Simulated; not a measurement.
# KSrCl3: response at fixed volumes

The task, for KSrCl3: find the volume at zero pressure and compute its response at set volumes.

Program: an electronic-structure code. Level of theory: DFT LDA, scalar-relativistic, plane waves, PAW. These are calculated values, not measurements.

## Step 1: The starting structure

The structure is cubic, space group Pm-3m (No. 221). The conventional cell has a = 5.980 Å, b = 5.980 Å, c = 5.980 Å, α = 90.00°, β = 90.00°, γ = 90.00°. Around K (site symmetry m-3m) lie 12 Cl at 4.23 Å. Around Sr (site symmetry m-3m) lie 6 Cl at 2.99 Å. Cl (site symmetry 4/mmm) has 2 Sr at 2.99 Å and 4 K at 4.23 Å as nearest neighbours.

Coordinates:

```cif
data_structure
_symmetry_space_group_name_H-M 'P 1'
_symmetry_Int_Tables_number 1
_cell_length_a 5.9800
_cell_length_b 5.9800
_cell_length_c 5.9800
_cell_angle_alpha 90.000
_cell_angle_beta 90.000
_cell_angle_gamma 90.000
_cell_volume 213.85
loop_
_atom_site_label
_atom_site_type_symbol
_atom_site_fract_x
_atom_site_fract_y
_atom_site_fract_z
_atom_site_occupancy
K1 K 0.00000 0.00000 0.00000 1
Sr1 Sr 0.50000 0.50000 0.50000 1
Cl1 Cl 0.50000 0.50000 0.00000 1
Cl2 Cl 0.50000 0.00000 0.50000 1
Cl3 Cl 0.00000 0.50000 0.50000 1
```

The cell was made up by rule, so the compound may not exist in this form.

This is a trial structure, the perovskite prototype, and another one may lie lower.

## Step 2: Seeking zero pressure, try 1

input.yaml reads:

```yaml
crystal:
  lattice:
    - [5.98, 0.0, 0.0]
    - [0.0, 5.98, 0.0]
    - [0.0, 0.0, 5.98]
  atoms:
    - { symbol: K, position: [0.0, 0.0, 0.0] }
    - { symbol: Sr, position: [0.5, 0.5, 0.5] }
    - { symbol: Cl, position: [0.5, 0.5, 0.0] }
    - { symbol: Cl, position: [0.5, 0.0, 0.5] }
    - { symbol: Cl, position: [0.0, 0.5, 0.5] }
basis:
  ecutwfc: 420
kpoints:
  mp_grid: { grid: [4, 4, 4] }
hamiltonian:
  xc: lda
scf:
  occupations: { method: gaussian, width: 0.05 }
output:
  forces: true
  stress: true
  eigenvalues: true
```

Command:

```bash
dft run input.yaml --threads 1 --pin off --max-ram 1228MiB --backend cpu --events-out ev --progress --plain --runs-dir out
```

Output (excerpt; [...] marks lines left out):

```text
[...]
SCF converged after 6 iterations
Free energy (F): -8082.852496 eV
[...]
E sigma→0 (E₀):  -8082.852496 eV
Fermi energy:    1.314897 eV
[...]
--- Forces (eV/Å), atoms counted from 1 ---
  atom   1  K     -0.00000000     0.00000000    -0.00000000
  atom   2  Sr     0.00000000     0.00000000     0.00000000
  atom   3  Cl     0.00000000     0.00000000    -0.00000000
  atom   4  Cl     0.00000000     0.00000000     0.00000000
  atom   5  Cl     0.00000000    -0.00000000     0.00000000
[...]
--- Stress (GPa, compression-positive) ---
       -3.749490       0.000000       0.000000
        0.000000      -3.749490       0.000000
        0.000000       0.000000      -3.749490
  P = ⅓ Tr σ = -3.7495 GPa (-37.495 kbar)
--- Band table (eV; the first three rows and the last of 10) ---
  k-point 0: bands = ["-33.3709", "-29.3380", "-15.4112", "-15.4112", "-15.4112", "-12.9662", "-12.9662", "-12.9662", "-12.8720", "-12.7312", "-12.7312", "-1.5942", "-1.5942", "-1.5942", "-0.9017", "-0.9017", "-0.9017", "-0.8323", "-0.8323", "-0.8323", "3.2220", "5.1351", "5.1351", "5.1351"]
[...]
```

It took 3.2 s on 1 thread of an x86-64 CPU, shared host; peak memory 0.51 GiB.

## Step 3: Coarse point 2 of the search for the rest volume

Edit input.yaml of step 2 so:

```diff
@@ -2,5 +2,5 @@
   lattice:
-    - [5.98, 0.0, 0.0]
-    - [0.0, 5.98, 0.0]
-    - [0.0, 0.0, 5.98]
+    - [5.9170566044, 0.0, 0.0]
+    - [0.0, 5.9170566044, 0.0]
+    - [0.0, 0.0, 5.9170566044]
   atoms:
```

Command:

```bash
dft run input.yaml --threads 1 --pin off --max-ram 1228MiB --backend cpu --events-out ev --progress --plain --runs-dir out
```

Output (excerpt; [...] marks lines left out):

```text
[...]
SCF converged after 6 iterations
Free energy (F): -8083.004721 eV
[...]
E sigma→0 (E₀):  -8083.004721 eV
Fermi energy:    1.504651 eV
[...]
--- Forces (eV/Å), atoms counted from 1 ---
  atom   1  K     -0.00000000    -0.00000000    -0.00000000
  atom   2  Sr     0.00000000    -0.00000000    -0.00000000
  atom   3  Cl     0.00000000    -0.00000000     0.00000000
  atom   4  Cl     0.00000000    -0.00000000     0.00000000
  atom   5  Cl     0.00000000     0.00000000     0.00000000
[...]
--- Stress (GPa, compression-positive) ---
       -3.541130       0.000000       0.000000
        0.000000      -3.541130       0.000000
        0.000000       0.000000      -3.541130
  P = ⅓ Tr σ = -3.5411 GPa (-35.411 kbar)
--- Band table (eV; the first three rows and the last of 10) ---
  k-point 0: bands = ["-33.0615", "-29.0972", "-15.1214", "-15.1214", "-15.1214", "-12.7462", "-12.7267", "-12.7267", "-12.7267", "-12.5942", "-12.5942", "-1.4497", "-1.4497", "-1.4497", "-0.7569", "-0.7569", "-0.7569", "-0.6708", "-0.6708", "-0.6708", "3.4380", "5.3236", "5.3236", "5.3236"]
[...]
```

Wall time 2.8 s (1 thread of an x86-64 CPU, shared host); peak memory 0.5 GiB.

## Step 4: Coarse point 3 of the search for the rest volume

Edit input.yaml of step 3 so:

```diff
@@ -2,5 +2,5 @@
   lattice:
-    - [5.9170566044, 0.0, 0.0]
-    - [0.0, 5.9170566044, 0.0]
-    - [0.0, 0.0, 5.9170566044]
+    - [5.4929087725, 0.0, 0.0]
+    - [0.0, 5.4929087725, 0.0]
+    - [0.0, 0.0, 5.4929087725]
   atoms:
```

Command:

```bash
dft run input.yaml --threads 1 --pin off --max-ram 1228MiB --backend cpu --events-out ev --progress --plain --runs-dir out
```

Output (excerpt; [...] marks lines left out):

```text
[...]
SCF converged after 6 iterations
Free energy (F): -8083.580921 eV
[...]
E sigma→0 (E₀):  -8083.580921 eV
Fermi energy:    3.061171 eV
[...]
--- Forces (eV/Å), atoms counted from 1 ---
  atom   1  K     -0.00000000    -0.00000000     0.00000000
  atom   2  Sr     0.00000000    -0.00000000    -0.00000000
  atom   3  Cl     0.00000000     0.00000000     0.00000000
  atom   4  Cl     0.00000000    -0.00000000    -0.00000000
  atom   5  Cl     0.00000000     0.00000000    -0.00000000
[...]
--- Stress (GPa, compression-positive) ---
       -0.105901       0.000000       0.000000
       -0.000000      -0.105901       0.000000
        0.000000       0.000000      -0.105901
  P = ⅓ Tr σ = -0.1059 GPa (-1.059 kbar)
--- Band table (eV; the first three rows and the last of 10) ---
  k-point 0: bands = ["-30.7328", "-27.2384", "-12.9907", "-12.9907", "-12.9907", "-11.6976", "-11.4528", "-11.4528", "-10.8802", "-10.8802", "-10.8802", "-0.2152", "-0.2152", "-0.2152", "0.4483", "0.4483", "0.4483", "0.7431", "0.7431", "0.7431", "5.1815", "6.7335", "6.7335", "6.7335"]
[...]
```

Run time: 2.7 s. Hardware: 1 thread of an x86-64 CPU, shared host; peak memory 0.49 GiB.

Symmetry fixes shape and atoms, so only the volume is sought, on a coarse mesh:

| try | volume (Å³/atom) | pressure (GPa) |
| --- | --- | --- |
| 1 | 42.769 | -3.75 |
| 2 | 41.433 | -3.54 |
| 3 | 33.146 | -0.11 |

## Step 5: Single point at 1.050 V0

Edit input.yaml of step 4 so:

```diff
@@ -2,5 +2,5 @@
   lattice:
-    - [5.4929087725, 0.0, 0.0]
-    - [0.0, 5.4929087725, 0.0]
-    - [0.0, 0.0, 5.4929087725]
+    - [5.583, 0.0, 0.0]
+    - [0.0, 5.583, 0.0]
+    - [0.0, 0.0, 5.583]
   atoms:
@@ -18,3 +18,3 @@
 scf:
-  occupations: { method: gaussian, width: 0.05 }
+  occupations: { method: gaussian, width: 0.02 }
 output:
@@ -23 +23,5 @@
   eigenvalues: true
+  write_density: true
+  write_potential: true
+  elf: true
+  volumetric_format: npy
```

Command:

```bash
dft run input.yaml --threads 1 --pin off --max-ram 1228MiB --backend cpu --events-out ev --progress --plain --runs-dir out
```

Output (excerpt; [...] marks lines left out):

```text
Warning: RAYON_NUM_THREADS=1 ignored (pool sized by the plan → 1); use --threads N
[...]
Pseudopotentials: kind: paw
Pseudopotential: K, paw, valence charge 9, recommended cutoff 420 eV (normal), K.paw
Pseudopotential: Sr, paw, valence charge 10, recommended cutoff 420 eV (normal), Sr.paw
Pseudopotential: Cl, paw, valence charge 7, recommended cutoff 420 eV (normal), Cl.paw
Functional definition: SPW92
[...]
Crystal: 5 atoms, lattice volume = 174.021 Å³
Basis set: ecut = 420 eV, 3407 PW (Γ)
Bands: 25, of which v1, the nominal top of the filled ones, is band 20 counted from 1 (19 counted from 0)
Symmetry: 48 space group operations
Space group: Pm-3m (ITA 221), of the structure as read, at distance tolerance 5.6e-5 Å
k-points: 10 of 64
[...]
SCF iter   1: F=—  HF=-8083.560561 eV  |F-HF|=—  |Δ(HF+E_count)|=         —  Δρ=5.42e-3  dr2=5.19e-2  ethr=1.77e-3  ⟨swp⟩=12.0  Hψ=1612  notcnv=0
[...]
SCF iter   6: F=-8083.544843 eV  HF=-8083.544843 eV  |F-HF|=1.33e-8  |Δ(HF+E_count)|=   6.21e-8  Δρ=3.64e-6  dr2=2.64e-8  ethr=2.50e-10  ⟨swp⟩=15.7  Hψ=2132  notcnv=0
[...]
SCF converged after 6 iterations
Free energy (F): -8083.544843 eV
[...]
E sigma→0 (E₀):  -8083.544843 eV
Fermi energy:    2.684447 eV
[...]
--- Forces (eV/Å), atoms counted from 1 ---
  atom   1  K     -0.00000000     0.00000000    -0.00000000
  atom   2  Sr     0.00000000    -0.00000000     0.00000000
  atom   3  Cl     0.00000000    -0.00000000     0.00000000
  atom   4  Cl     0.00000000    -0.00000000     0.00000000
  atom   5  Cl     0.00000000    -0.00000000     0.00000000
[...]
--- Stress (GPa, compression-positive) ---
       -1.235292       0.000000       0.000000
        0.000000      -1.235292       0.000000
        0.000000       0.000000      -1.235292
  P = ⅓ Tr σ = -1.2353 GPa (-12.353 kbar)
--- Band table (eV; the first three rows and the last of 10) ---
[... band rows left out ...]
[...]
```

Wall time 3.6 s (1 thread of an x86-64 CPU, shared host); peak memory 0.49 GiB.

Density in a lattice plane of the grid's cell (edges 5.58 and 5.58 Å, at 0.500 of the third edge), which holds Sr and Cl.

Ten even steps from ' ' (-0.26 e/Å³) to '@' (2.61 e/Å³):
```
          ......--++**++==++**++--......        
          ......::--++******++--::......        
          ........::--======--::........        
........  ............::::::............  ......
................................................
::::..................::::::..................::
==----::..........::--==++==--::..........::----
****++--::......::==**%%@@%%**==::......::--++**
==++**++--::....--**@@@@%%@@@@**--....::--++**++
  --**++--::..::--##@@##==##@@##--::..::--++**--
==++**++--::....--**@@@@%%@@@@**--....::--++**++
****++--::......::==**%%@@%%**==::......::--++**
==----::..........::--==++==--::..........::----
::::..................::::::..................::
................................................
........  ............::::::............  ......
          ........::--======--::........        
          ......::--++******++--::......        
          ......--++**++==++**++--......        
          ......--++**--  --**++--......        
```
Columns run along the first of these edges and rows up along the second, over one cell in 24 and 20 even steps from the bottom left corner. Atoms in the plane (fractional): Sr at (0.50, 0.50), Cl at (0.50, 0.00), Cl at (0.00, 0.50).

ELF in the same plane.

Ten even steps from '0' (0.00) to '9' (0.87):
```
000014789997579998741000
000002589999999998520000
100000258999999985200000
432100024567776542000123
776410000111111100001467
998752000123432100025789
999974002589998520047999
999995115999999951159999
579996127985358972169997
148996128971017982169984
579996127985358972169997
999995115999999951159999
999974002589998520047999
998752000123432100025789
776410000111111100001467
432100024567776542000123
100000258999999985200000
000002589999999998520000
000014789997579998741000
000024799984148999742000
```
Columns run along the first of these edges and rows up along the second, over one cell in 24 and 20 even steps from the bottom left corner. Atoms in the plane (fractional): Sr at (0.50, 0.50), Cl at (0.50, 0.00), Cl at (0.00, 0.50).

Both are smooth fields of the valence electrons: close to the nuclei they are not physical.

Outside the cores ELF peaks at 0.88 in the shell around Cl, 0.8 Å from Cl.

## Step 6: A further run, with the input changed

Edit input.yaml of step 5 so:

```diff
@@ -19,9 +19,6 @@
   occupations: { method: gaussian, width: 0.02 }
+  max_iter: 1
 output:
   forces: true
+  eigenvalues: true
   stress: true
-  eigenvalues: true
-  write_density: true
-  write_potential: true
-  elf: true
-  volumetric_format: npy
```

Command:

```bash
dft run input.yaml --threads 1 --pin off --max-ram 1228MiB --backend cpu --events-out ev --progress --plain --runs-dir out
```

Output:

```text
Warning: RAYON_NUM_THREADS=1 ignored (pool sized by the plan → 1); use --threads N
Engine: dft, x86_64-unknown-linux-gnu
[... 5 set-up lines as earlier in the session ...]
  exchange = slater_x
  correlation = pw_c
Crystal: 5 atoms, lattice volume = 174.021 Å³
Basis set: ecut = 420 eV, 3407 PW (Γ)
Bands: 25, of which v1, the nominal top of the filled ones, is band 20 counted from 1 (19 counted from 0)
[... 2 set-up lines as earlier in the session ...]
k-points: 10 of 64
Non-local potential: K, projectors of the file, l = 0: 3, l = 1: 2, l = 2: 2
Non-local potential: Sr, projectors of the file, l = 0: 3, l = 1: 2, l = 2: 2
Non-local potential: Cl, projectors of the file, l = 0: 2, l = 1: 2, l = 2: 2
PAW form: soft (Blöchl's): semilocal exchange-correlation on the pseudo side does not see the compensation charge
PAW frozen core: K, regenerated for the run's functional, and the local potential with it (the file was generated under x = pbe(κ = 0.804, μ = 0.2195149727645171), c = pbe(β = 0.06672455060314922))
PAW frozen core: Sr, regenerated for the run's functional, and the local potential with it (the file was generated under x = pbe(κ = 0.804, μ = 0.2195149727645171), c = pbe(β = 0.06672455060314922))
PAW frozen core: Cl, regenerated for the run's functional, and the local potential with it (the file was generated under x = pbe(κ = 0.804, μ = 0.2195149727645171), c = pbe(β = 0.06672455060314922))
PAW one-centre angular grid: K, 110 points (default); XC on 64 Gauss nodes
PAW one-centre angular grid: Sr, 110 points (default); XC on 64 Gauss nodes
PAW one-centre angular grid: Cl, 110 points (default); XC on 64 Gauss nodes
Initial density: superposition of atomic densities (neutral atoms: chi_scale 0, normalization atom), corrected by the library's trained network
Initial wavefunctions: pseudopotential atomic-orbital guess
Functional: x = slater, c = lda
SCF iter   1: F=—  HF=-8083.562142 eV  |F-HF|=—  |Δ(HF+E_count)|=         —  Δρ=5.45e-3  dr2=5.37e-2  ethr=1.77e-3  ⟨swp⟩=6.5  Hψ=3300  notcnv=0
preconditioner: auto → Resta (q_TF=auto, 2.135 Å⁻¹)  ε∞=2.6  [insulator: Δε(μ)=4.045 eV  Ē_g=13.391 eV  σ=0.020 eV  W_gap=1.00  n_scr=26 (ndim 8)  ℏωp=16.9 eV  f_vac=0.132  D(μ)=0.00/eV (n_scr^D=0)  ε∞_Penn≈2.6]
Error: did not converge after 1 iterations: dr2 = 5.37e-2 (threshold 1.00e-7), under the density mixer `msr1`, which `scf.mixing.algorithm: auto` chose by the deck's other keys (type `scf.mixing.algorithm: msr1` to keep it); raise `scf.max_iter`, which need not help a stalled SCF, or adjust the mixing (`scf.mixing`) or, under a smearing, its width (`scf.occupations.width`, in either direction: another width is another result); this SCF holds its density and magnetisation to the symmetry operations that it keeps, and cannot end on a state that breaks one of them: if the state sought breaks one, re-run with `crystal.symmetry.detect: false`, without `crystal.symmetry.time_reversal: true`, on a non-collinear deck whose state breaks time reversal, with `crystal.symmetry.time_reversal: false` beside it (there exact exchange or a DFT+U term alone can polarise the run; a magnetic state wants starting moments), where the deck allows it (that run may end on another state, and need not converge either) — the other mixer that `auto` picks from is left to try (`scf.mixing.algorithm: broyden`); it can need more iterations, either can converge an SCF that the other leaves open, and the two can end on different states; the input reference at `scf.mixing.algorithm` says more, and from which start to try it
```

It took 1.7 s on 1 thread of an x86-64 CPU, shared host; peak memory 0.45 GiB.

Convergence of the two runs. The quantity is the density residual dr2, in eV.

| cycle | this run | step 5 |
| --- | --- | --- |
| 1 | 0.0537 | 0.0519 |
| 2 | - | 0.00843 |
| 3 | - | 5.2e-4 |
| 4 | - | 1.1e-5 |
| 5 | - | 3.8e-7 |
| 6 | - | 2.6e-8 |

## Step 7: What went wrong

No self-consistency after 1 cycle. The density residual dr2 stood at 0.0537 eV (threshold 1.0e-7). Its numbers are not properties of the system.

In the input, scf.max_iter is 1. The limit on iterations ended the loop before it was done.

The cure: delete scf.max_iter (the default then holds).

## Step 8: Elastic constants at 1.050 V0

Edit input.yaml of step 5 so:

```diff
@@ -18,3 +18,3 @@
 scf:
-  occupations: { method: gaussian, width: 0.02 }
+  occupations: { method: fixed }
 output:
@@ -23,5 +23,4 @@
   eigenvalues: true
-  write_density: true
-  write_potential: true
-  elf: true
-  volumetric_format: npy
+elastic:
+  mode: relaxed_ion
+  stencil: two_point
```

Command:

```bash
dft run input.yaml --threads 1 --pin off --max-ram 1228MiB --backend cpu --events-out ev --progress --plain --runs-dir out
```

Output (excerpt; [...] marks lines left out):

```text
Warning: RAYON_NUM_THREADS=1 ignored (pool sized by the plan → 1); use --threads N
[...]
[... 5 set-up lines as earlier in the session ...]
[...]
Crystal: 5 atoms, lattice volume = 174.021 Å³
Basis set: ecut = 420 eV, 3407 PW (Γ)
Bands: 25, of which v1, the nominal top of the filled ones, is band 20 counted from 1 (19 counted from 0)
[... 2 set-up lines as earlier in the session ...]
k-points: 10 of 64
[...]
SCF iter   1: F=—  HF=-8083.561363 eV  |F-HF|=—  |Δ(HF+E_count)|=         —  Δρ=5.44e-3  dr2=5.30e-2  ethr=1.77e-3  ⟨swp⟩=5.4  Hψ=1213  notcnv=0  defer=23
[...]
  moduli (Voigt/Reuss/Hill, GPa): K = 20.50/20.50/20.50   G = 12.31/6.14/9.23   E = 24.07   ν = 0.304
  mechanically stable: yes (min eigenvalue of sym C = 4.09 GPa)
  strain η (Voigt 11):  stress-route row diagonal C_11 = 53.34 GPa, energy-path curvature d²(F+E_count+ΔE)/dδ²/Ω₀ = 53.34 GPa
         δ    σ_11 (GPa)             F (eV)   n_scf  n_hpsi   n_pw
    -2.000e-3       1.1273       -8083.5474135       9    9527   3432   relax 0 steps, max|allowed force component| 1.89e-30 eV/Å
     2.000e-3       1.3406       -8083.5420470       5    6385   3448   relax 0 steps, max|allowed force component| 2.21e-30 eV/Å
  strain η (Voigt 23):  stress-route row diagonal C_44 = 4.09 GPa, energy-path curvature d²(F+E_count+ΔE)/dδ²/Ω₀ = 3.48 GPa
         δ    σ_23 (GPa)             F (eV)   n_scf  n_hpsi   n_pw
    -2.000e-3      -0.0082       -8083.5448380       7    9272   3448   relax 0 steps, max|allowed force component| 5.01e-30 eV/Å
     2.000e-3       0.0082       -8083.5448380       5    6834   3448   relax 0 steps, max|allowed force component| 4.73e-30 eV/Å
```

Wall time 20 s (1 thread of an x86-64 CPU, shared host); peak memory 0.55 GiB.

The cell stands under -1.2 GPa, so these are stress–strain coefficients at that pressure.

Derived from the tensor and the density, 2.224 g/cm³, with v_l = √((B+4G/3)/ρ), v_t = √(G/ρ), v_m = [(2/v_t³+1/v_l³)/3]^(−1/3) and Θ = (ħ/k_B)·v_m·(6π²n/V)^(1/3):

| quantity | value |
| --- | --- |
| bulk modulus B | 20.5 GPa |
| shear modulus G | 9.2 GPa |
| B/G | 2.22 |
| universal anisotropy index | 5.02 |
| sound speeds v_l, v_t | 3840, 2037 m/s |
| Debye temperature Θ | 208 K |

Young's modulus by Cartesian direction:

| direction | E (GPa) |
| --- | --- |
| (1, 0, 0) | 53 |
| (0, 1, 0) | 53 |
| (0, 0, 1) | 53 |
| (1, 1, 0) | 14 |
| (1, 0, 1) | 14 |
| (0, 1, 1) | 14 |
| (1, 1, 1) | 12 |

## Step 9: What came out

```
                                            quantity                       value
reference volume V0, last point of the coarse search   33.15 Å³/atom at -0.1 GPa
                           pressure, gap at 1.050 V0           -1.2 GPa, 4.16 eV
             C11, C12, C44 (relaxed-ion at 1.050 V0)                53, 4, 4 GPa
            B, G, E (Hill) (relaxed-ion at 1.050 V0)               20, 9, 24 GPa
             Poisson ratio (relaxed-ion at 1.050 V0)                        0.30
                       Debye temperature at 1.050 V0                       208 K
        step 6, run with max_iter 1 (against step 5)  not converged, 1 SCF cycle
```

What this shows: It is stable against strain at 1.050 V0: the least eigenvalue of C is 4 GPa. B/G = 2.22 lies over 1.75, which by Pugh's rule of thumb suggests ductile behaviour (a rule drawn from metals; insulators like this are brittle in practice); Young's modulus ranges from about 12 to 53 GPa with direction.

These are semilocal Kohn-Sham gaps, which aren't the measured quantity. Such gaps usually fall short of the measured ones.
